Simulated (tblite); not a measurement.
# VH4Cl2O3 (V(H2O)2OCl2) at IPEA1-xTB (GBSA ch2cl2, solution state reference)

What is the vertical ionisation energy of VH4Cl2O3 (V(H2O)2OCl2) at IPEA1-xTB (GBSA ch2cl2, solution state reference)? 

The results are computed with tblite 0.8.0.

5 further runs of the same task are left out: 1 that didn't finish, 4 set aside as unsound or not needed.

## Step 1: The structure to begin with

VH4Cl2O3: 10 atoms, total charge 0, spin state doublet. SMILES: `[O]=[V](<-[OH2])(<-[OH2])([Cl])[Cl]`. Geometry: a GFN2-xTB relaxation, a rough one for these elements and not checked as a minimum. This is one conformer, not always the lowest.

Bond lengths: V1–O2 2.248 Å, V1–O5 2.246 Å, V1–O8 1.520 Å, V1–Cl9 2.094 Å, V1–Cl10 2.095 Å, O2–H3 0.970 Å, O2–H4 0.971 Å, O5–H6 0.970 Å, O5–H7 0.971 Å. Some angles: O2–V1–O5 179.8°, O2–V1–O8 89.9°, O2–V1–Cl9 93.3°, O2–V1–Cl10 86.9°, O5–V1–O8 89.9°, O5–V1–Cl9 86.9°, O5–V1–Cl10 93.1°, O8–V1–Cl9 122.4°, O8–V1–Cl10 122.3°, Cl9–V1–Cl10 115.3°.

## Step 2: Energy and gradient at IPEA1-xTB (GBSA ch2cl2, solution state reference)

Input file geom.xyz:

```xyz
10

V     -0.108360     0.001870     0.000270
O     -0.101970    -0.067560     2.246860
H      0.743790     0.328960     2.507650
H     -0.054380    -1.017700     2.441610
O     -0.107550     0.067900    -2.244590
H      0.737950    -0.329120    -2.505350
H     -0.063740     1.016940    -2.446620
O      1.411850     0.009300    -0.001060
Cl    -1.239650     1.763500    -0.061050
Cl    -1.217940    -1.774090     0.062280
```

Input file calc.py:

```python
# IPEA1-xTB energy and gradient with ASE
import json
import numpy as np
from ase.io import read
from tblite.ase import TBLite
from ase.units import kcal, mol as mol_
from ase.units import Debye

molecule = read("geom.xyz")
start = molecule.get_positions()

molecule.calc = TBLite(
    method="IPEA1-xTB",
    charge=0,
    multiplicity=2,
    solvation=("gbsa", "ch2cl2", "reference"),
    verbosity=0,
)
print(f"Potential energy: {molecule.get_potential_energy() / (kcal / mol_):.6f} kcal/mol")
print(f"Dipole: {np.linalg.norm(molecule.get_dipole_moment()) / Debye:.4f} D")
for a, q in zip(molecule, molecule.get_charges()):
    print(f"{a.symbol}{a.index + 1} {q:+.4f}")
print("Forces (eV/angstrom):")
for a, F in zip(molecule, molecule.get_forces()):
    print(f"{a.symbol:<2} {F[0]:11.6f} {F[1]:11.6f} {F[2]:11.6f}")
json.dump(dict(energy=molecule.get_potential_energy(), forces=molecule.get_forces().tolist(), dipole=molecule.get_dipole_moment().tolist(), charges=molecule.get_charges().tolist(),
               symbols=molecule.get_chemical_symbols(), start=start.tolist(), final=molecule.positions.tolist()), open("results.json", "w"))
```

On the command line:

```
python calc.py
```

What it wrote:

```text
Potential energy: -16855.931707 kcal/mol
Dipole: 2.1950 D
V1 +0.3331
O2 -0.2782
H3 +0.2755
H4 +0.2791
O5 -0.2781
H6 +0.2755
H7 +0.2793
O8 -0.3992
Cl9 -0.2434
Cl10 -0.2435
Forces (eV/angstrom):
V    -0.051153   -0.002280    0.008356
O     0.146159   -0.328466   -1.170415
H    -0.310573   -0.437921    0.307259
H     0.253648    0.419450    0.480711
O     0.140882    0.339218    1.155962
H    -0.311140    0.442976   -0.313202
H     0.258341   -0.434858   -0.470877
O     0.606334    0.004560    0.000538
Cl   -0.369689    0.510242   -0.297420
Cl   -0.362809   -0.512921    0.299088
```

Wall time 0.68 s (1 thread of Arm Neoverse V1, shared host).

## Step 3: The singlet cation, same level

Input file molecule.xyz:

```xyz
10

V     -0.108360     0.001870     0.000270
O     -0.101970    -0.067560     2.246860
H      0.743790     0.328960     2.507650
H     -0.054380    -1.017700     2.441610
O     -0.107550     0.067900    -2.244590
H      0.737950    -0.329120    -2.505350
H     -0.063740     1.016940    -2.446620
O      1.411850     0.009300    -0.001060
Cl    -1.239650     1.763500    -0.061050
Cl    -1.217940    -1.774090     0.062280
```

Input file run.py:

```python
# IPEA1-xTB energy and gradient with ASE
import json
import numpy as np
from ase.io import read
from tblite.ase import TBLite
from ase.units import Debye

system = read("molecule.xyz")
start = system.get_positions()

system.calc = TBLite(
    method="IPEA1-xTB",
    charge=1,
    solvation=("gbsa", "ch2cl2", "reference"),
    verbosity=0,
)
print(f"Potential energy: {system.get_potential_energy():.6f} eV")
print(f"Dipole: {np.linalg.norm(system.get_dipole_moment()) / Debye:.4f} D")
print("Charges:", np.round(system.get_charges(), 4))
print("Forces (eV/angstrom):")
for a, F in zip(system, system.get_forces()):
    print(f"{a.symbol:<2} {F[0]:11.6f} {F[1]:11.6f} {F[2]:11.6f}")
json.dump(dict(energy=system.get_potential_energy(), forces=system.get_forces().tolist(), dipole=system.get_dipole_moment().tolist(), charges=system.get_charges().tolist(),
               symbols=system.get_chemical_symbols(), start=start.tolist(), final=system.positions.tolist()), open("results.json", "w"))
```

On the command line:

```
python run.py
```

What it wrote:

```text
Potential energy: -720.267775 eV
Dipole: 0.5154 D
Charges: [ 0.5073 -0.2354  0.3147  0.3183 -0.2353  0.3148  0.3185 -0.3072  0.0021
  0.0021]
Forces (eV/angstrom):
V    -1.261241   -0.008542    0.005420
O    -0.011116    0.036856   -1.465237
H    -0.096923   -0.285333    0.471337
H     0.241557    0.284016    0.545938
O    -0.012272   -0.027709    1.453535
H    -0.096728    0.289177   -0.478296
H     0.245113   -0.298659   -0.533786
O     0.207496    0.003456    0.001641
Cl    0.395577   -0.451011    0.224291
Cl    0.388539    0.457750   -0.224844
```

It took 0.68 s on 1 thread of Arm Neoverse V1, shared host.

## Step 4: Outcome

At IPEA1-xTB (GBSA ch2cl2, solution state reference):

| quantity | value |
| --- | --- |
| doublet VH4Cl2O3: total energy | -26.86164 Eh |
| doublet VH4Cl2O3: dipole moment | 2.20 D |
| doublet VH4Cl2O3: largest force on an atom | 1.224 eV/Å |
| singlet cation: total energy | -26.46935 Eh |
| singlet cation: largest force on an atom | 1.466 eV/Å |
| vertical ionisation energy (to the singlet cation) | 10.675 eV |

The vertical ionisation energy comes to 10.67 eV (246 kcal/mol). The largest force (doublet VH4Cl2O3) is 1.22 eV/Å: the shape isn't a stationary point for this species at this level. The continuum is in equilibrium with both charges, so this lies below a true vertical value in solution, where the slow polarisation stays frozen. Only the singlet of the ionised species was computed; a triplet could lie lower. xTB total energies overstate such differences by several eV unless an empirical shift is taken off; none is applied here.
